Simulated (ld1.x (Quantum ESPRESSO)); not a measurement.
# Pseudopotential generation for Br: TM, LDA (PZ)

Aim: build the potential from the settings below, then test how well it stands in for the atom: other configurations, scattering, ghost states and the plane-wave cutoff that it needs.

The numbers are computed with ld1.x (Quantum ESPRESSO) 7.5 (LDA (PZ), scalar-relativistic, spin-unpolarised reference atom).

## 1. Settings

The settings as typed:

| Quantity | Value |
| --- | --- |
| element | bromine (Br, Z = 35) |
| type | norm-conserving Troullier–Martins (Kleinman–Bylander form) |
| frozen core | [Ar] 3d10 |
| valence charge | 7 |
| reference configuration | 4s1.5 4p5.5 |
| partial waves | 4s (bound): rc 1.05 bohr; 4p (bound): rc 1.65 bohr |
| local potential | the p channel |
| core correction | a·sin(br)/r model core inside 0.75 bohr |

An earlier all-electron run gives the scale for the radii.

All-electron outer shells of the reference configuration (LDA (PZ), scalar-relativistic, ld1.x):

```
shell  level (eV)  outermost node (bohr)  outermost maximum (bohr)
   3p     -173.99                   0.21                      0.48
   3d      -67.77                      –                      0.43
   4s      -20.73                   0.67                      1.41
   4p       -8.31                   0.70                      1.66
```

## 2. The generation run

Br.in

```
 &input
   title='Br', zed=35., rel=1, dft='PZ', iswitch=3,
   config='[Ar] 3d10 4s1.5 4p5.5',
   nld=2, rlderiv=1.80, eminld=-4.0, emaxld=5.0, deld=0.02
 /
 &inputp
   pseudotype=2, tm=.true., lloc=1,
   nlcc=.true., rcore=0.75,
   file_pseudopw='Br.UPF', file_wfcaegen='ae.wfc', file_wfcncgen='nc.wfc', file_beta='beta', file_chi='chi'
 /
2
4S  1  0   1.50   0.00  1.05  1.05  0.0
4P  2  1   5.50   0.00  1.65  1.65  0.0
 &test
   configts(1)='4s1.5 4p5.5'
 /
```

On the command line:

```sh
$ ld1.x < Br.in > Br.out
```

Output in Br.out (without the banner and most projector matrices):

```text
     Program LD1 v.7.5
     --------------------------- All-electron run ----------------------------

     Br
     scalar relativistic calculation

     atomic number is 35.00
     dft =PZ   lsd =0 sic =0 latt =0  beta=0.20 tr2=1.0E-14
     Exchange-correlation= PZ
                           (   1   1   0   0   0   0   0)
     mesh =1213 r(mesh) =  98.95369 a.u. xmin = -7.00 dx = 0.01250
     1 Ry =  13.60569312 eV, c = 137.03599908

     n l     nl                  e(Ry)          e(Ha)          e(eV)
     1 0     1S 1( 2.00)      -977.2925      -488.6462    -13296.7412
     2 0     2S 1( 2.00)      -127.2509       -63.6255     -1731.3367
     2 1     2P 1( 6.00)      -112.3530       -56.1765     -1528.6402
     3 0     3S 1( 2.00)       -17.4916        -8.7458      -237.9850
     3 1     3P 1( 6.00)       -12.7883        -6.3942      -173.9938
     3 2     3D 1(10.00)        -4.9811        -2.4905       -67.7709
     4 0     4S 1( 1.50)        -1.5233        -0.7617       -20.7260
     4 1     4P 1( 5.50)        -0.6105        -0.3053        -8.3066

     final scf error:  6.5E-15 reached in  26 iterations

     Etot =   -5205.772528 Ry,   -2602.886264 Ha,  -70828.143478 eV

     Ekin =    5316.570336 Ry,    2658.285168 Ha,   72335.624453 eV
     Encl =  -12557.971201 Ry,   -6278.985600 Ha, -170859.902403 eV
     Eh   =    2213.050139 Ry,    1106.525069 Ha,   30110.081054 eV
     Exc  =    -177.421801 Ry,     -88.710901 Ha,   -2413.946583 eV

     normalization and overlap integrals

     s(1S/1S) =  1.000000  <r> =   0.0428  <r2> =    0.0025  r(max) =   0.0279
     s(2S/2S) =  1.000000  <r> =   0.1898  <r2> =    0.0425  r(max) =   0.1604
     s(2P/2P) =  1.000000  <r> =   0.1656  <r2> =    0.0336  r(max) =   0.1280
     s(3S/3S) =  1.000000  <r> =   0.5525  <r2> =    0.3514  r(max) =   0.4817
     s(3P/3P) =  1.000000  <r> =   0.5648  <r2> =    0.3740  r(max) =   0.4817
     s(3D/3D) =  1.000000  <r> =   0.5905  <r2> =    0.4329  r(max) =   0.4305
     s(4S/4S) =  1.000000  <r> =   1.6628  <r2> =    3.1769  r(max) =   1.4115
     s(4P/4P) =  1.000000  <r> =   2.0841  <r2> =    5.1242  r(max) =   1.6606

     ------------------------ End of All-electron run ------------------------

     --------------------- Generating NC pseudopotential ---------------------

      Generating local pot.: lloc=1, matching radius rcloc =   1.6500

      Computing core charge for nlcc:

       r > 0.76 : true rho core
       r < 0.76 : rho core = a sin(br)/r    a=  39.05  b=   3.38

      Integrated core pseudo-charge :  12.91

      Wfc   4S  rcut= 1.046  Using Troullier-Martins method

     ------------------- End of pseudopotential generation -------------------

     [... the all-electron block is printed once more ...]


     Computing logarithmic derivative in   1.80114
     Computing logarithmic derivative in   1.80114
     Computing the partial wave expansion
     R is outside the sphere for l=    0 j= 0.00
       no projector for channel:   1

     ---------------------- Testing the pseudopotential ----------------------

     Br
     scalar relativistic calculation

     atomic number is 35.00   valence charge is  7.00
     dft =PZ   lsd =0 sic =0 latt =0  beta=0.20 tr2=1.0E-14
     mesh =1213 r(mesh) =  98.95369 xmin = -7.00 dx = 0.01250

     n l     nl             e AE (Ry)        e PS (Ry)    De AE-PS (Ry)
     1 0     4S   1( 1.50)       -1.52333       -1.52331       -0.00003
     2 1     4P   1( 5.50)       -0.61053       -0.61053        0.00000

     eps = 2.3E-15  iter =  8

     Etot =   -5205.772528 Ry,   -2602.886264 Ha,  -70828.143478 eV
     Etotps =   -57.764672 Ry,     -28.882336 Ha,    -785.928403 eV

     Ekin =       9.242095 Ry,       4.621048 Ha,     125.745112 eV
     Encl =     -51.565735 Ry,     -25.782868 Ha,    -701.587570 eV
     Ehrt =      22.234061 Ry,      11.117030 Ha,     302.509810 eV
     Ecxc =     -37.284724 Ry,     -18.642362 Ha,    -507.284507 eV
     (Ecc =     -31.063931 Ry,     -15.531966 Ha,    -422.646313 eV)
     Epseu=      -0.390370 Ry,      -0.195185 Ha,      -5.311248 eV

     ---------------------- End of pseudopotential test ----------------------
```

Run time: 2.2 s. Hardware: 1 thread, shared host. This counts the later configuration tests of the new file too.

All-electron and pseudo partial waves u(r) = r·R(r), from the program's wave files:

```tsv
r (bohr)	4s AE	4s PS	4p AE	4p PS
0.082	0.1623	0.1069	0.2056	0.0034
0.165	0.2163	0.1970	0.1031	0.0137
0.248	-0.0963	0.2552	-0.1343	0.0310
0.330	-0.3515	0.2779	-0.2968	0.0550
0.413	-0.4353	0.2749	-0.3451	0.0864
0.495	-0.3716	0.2626	-0.3011	0.1244
0.578	-0.2180	0.2574	-0.1994	0.1699
0.660	-0.0281	0.2721	-0.0714	0.2214
0.742	0.1665	0.3166	0.0643	0.2789
0.825	0.3482	0.3984	0.1971	0.3417
0.908	0.5040	0.5118	0.3181	0.4075
0.990	0.6290	0.6292	0.4225	0.4730
1.072	0.7253	0.7253	0.5109	0.5361
1.155	0.7954	0.7954	0.5840	0.5946
1.238	0.8413	0.8413	0.6416	0.6452
1.320	0.8664	0.8664	0.6848	0.6857
1.402	0.8747	0.8747	0.7159	0.7160
1.485	0.8693	0.8693	0.7366	0.7367
1.568	0.8529	0.8529	0.7480	0.7480
1.650	0.8285	0.8285	0.7515	0.7515
1.733	0.7976	0.7976	0.7486	0.7486
1.815	0.7628	0.7628	0.7405	0.7405
1.898	0.7247	0.7247	0.7279	0.7279
1.980	0.6855	0.6855	0.7121	0.7121
2.062	0.6455	0.6455	0.6936	0.6936
2.145	0.6051	0.6051	0.6729	0.6729
```

(Continued in part 2 of 2.)
